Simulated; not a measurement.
# B3LYP/STO-3G run of SnH2 (SMILES [H][Sn][H])

Aim: the electronic atomisation energy of SnH2 at B3LYP/STO-3G, from 3 runs. 

Program for the calculation: unnamed code.

32 further runs of the same task are left out: 2 that didn't finish, 30 set aside as unsound or not needed.

## Step 1: The molecule

SnH2 has 3 atoms, charge 0, and is taken as a singlet. SMILES: `[H][Sn][H]`. Geometry: a GFN2-xTB relaxation, a rough one for these elements and not checked as a minimum.

Bond lengths: Sn1–H2 1.800 Å, Sn1–H3 1.800 Å. Angles: H2–Sn1–H3 87.0°.

## Step 2: A single-point energy at B3LYP/STO-3G

File molecule.yaml:

```yaml
basis:
  gaussian:
    orbitals: STO-3G
crystal:
  periodic: [false, false, false]
  atoms:
    - {symbol: Sn, position_ang: [0.005160, -0.008860, -0.870070]}
    - {symbol: H, position_ang: [1.236480, -0.017770, 0.442810]}
    - {symbol: H, position_ang: [-1.241640, 0.026630, 0.427260]}
accuracy: high
hamiltonian:
  xc: {name: B3LYP}
```

On the command line:

```
$ dft run molecule.yaml --threads 1 --pin off --max-ram 2610MiB --events-out events.jsonl --progress --plain --runs-dir runs
```

Output:

```text
Warning: RAYON_NUM_THREADS=1 ignored (pool sized by the plan → 1); use --threads N
Functional definition: B3LYP
  name "B3LYP"
  parameter a0 = 0.2
  parameter ax = 0.72
  parameter ac = 0.81
  exchange = (1 - a0 - ax)*slater_x + ax*b88_x + a0*exact_x
  correlation = (1 - ac)*vwn_rpa_c + ac*lyp_c
494 factors; integrals over basis functions are off by at most 5.0e-9 eV
mean field evaluation 1: about -162354.5314 eV, gradient 8.1e0 eV
mean field evaluation 2: about -162354.7100 eV, gradient 5.8e0 eV
mean field evaluation 4: about -162354.8971 eV, gradient 6.1e-2 eV
mean field evaluation 8: about -162354.8668 eV, gradient 2.7e-4 eV
mean field -162354.86679124 eV, -5966.4313064968 hartree, gradient 2.5e-8 eV, S^2 0.000000; 0 other end points of the search recorded, 0 dependent functions left out
reference -162354.86681507 eV, -5966.4313073725 hartree; 26, 26 occupied and 3, 3 virtual orbitals, 494 factors
Total energy: -162354.86681507 eV, -5966.4313073725 hartree
```

It took 1.3 s on 1 thread of Arm Neoverse V1, shared host; peak memory 0.093 GiB.

## Step 3: The H atom, same level

File molecule.yaml:

```yaml
crystal:
  periodic: [false, false, false]
  atoms:
    - symbol: H
      position_ang: [0.000000, 0.000000, 0.000000]
basis:
  gaussian:
    orbitals: STO-3G
magnetization:
  spin_polarized: true
  initial_magnetization: 1
hamiltonian:
  xc: {name: B3LYP}
accuracy: high
```

Run the same way, it converges to -0.46753 Eh (log not shown).

## Step 4: The Sn atom, same level

File job.yaml:

```yaml
crystal:
  periodic: [false, false, false]
  atoms:
    - symbol: Sn
      position_ang: [0.000000, 0.000000, 0.000000]
basis:
  gaussian:
    orbitals: STO-3G
magnetization:
  spin_polarized: true
  initial_magnetization: 2
hamiltonian:
  xc: {name: B3LYP}
accuracy: high
```

On the command line:

```
$ dft run job.yaml --threads 1 --pin off --max-ram 2610MiB --events-out events.jsonl --progress --plain --runs-dir runs
```

Output:

```text
Warning: RAYON_NUM_THREADS=1 ignored (pool sized by the plan → 1); use --threads N
[... 7 set-up lines as earlier in the session ...]
251 factors; integrals over basis functions are off by at most 4.4e-9 eV
mean field evaluation 1: about -162320.7823 eV, gradient 1.8e-1 eV
mean field evaluation 2: about -162320.7824 eV, gradient 5.1e-3 eV
mean field evaluation 4: about -162320.7820 eV, gradient 3.8e-5 eV
mean field evaluation 8: about -162320.7820 eV, gradient 4.4e-8 eV
mean field evaluation 16: about -162320.7824 eV, gradient 2.0e-4 eV
mean field -162320.78198122 eV, -5965.1787128321 hartree, gradient 5.1e-9 eV, S^2 2.000000; 1 other end points of the search recorded, 0 dependent functions left out
reference -162320.78200273 eV, -5965.1787136225 hartree; 26, 24 occupied and 1, 3 virtual orbitals, 251 factors
Total energy: -162320.78200273 eV, -5965.1787136225 hartree
```

Run time: 1.8 s. Hardware: 1 thread of Arm Neoverse V1, shared host; peak memory 0.1 GiB.

## Step 5: Results

Level: B3LYP/STO-3G.

```
                     quantity           value
       molecule: total energy  -5966.43131 Eh
         H atom: total energy     -0.46753 Eh
                 H atom: ⟨S²⟩           0.750
        Sn atom: total energy  -5965.17871 Eh
                Sn atom: ⟨S²⟩           2.000
electronic atomisation energy        8.640 eV
```

**Reading.** Taking the molecule apart into free atoms costs 8.64 eV (199 kcal/mol), before zero-point energy and without spin-orbit coupling. In a minimal basis such a difference can be off by several eV, whatever the method. Relativity is left out (molecule) although the molecule holds a heavy atom. Relativity is left out (Sn atom) although the molecule holds a heavy atom.
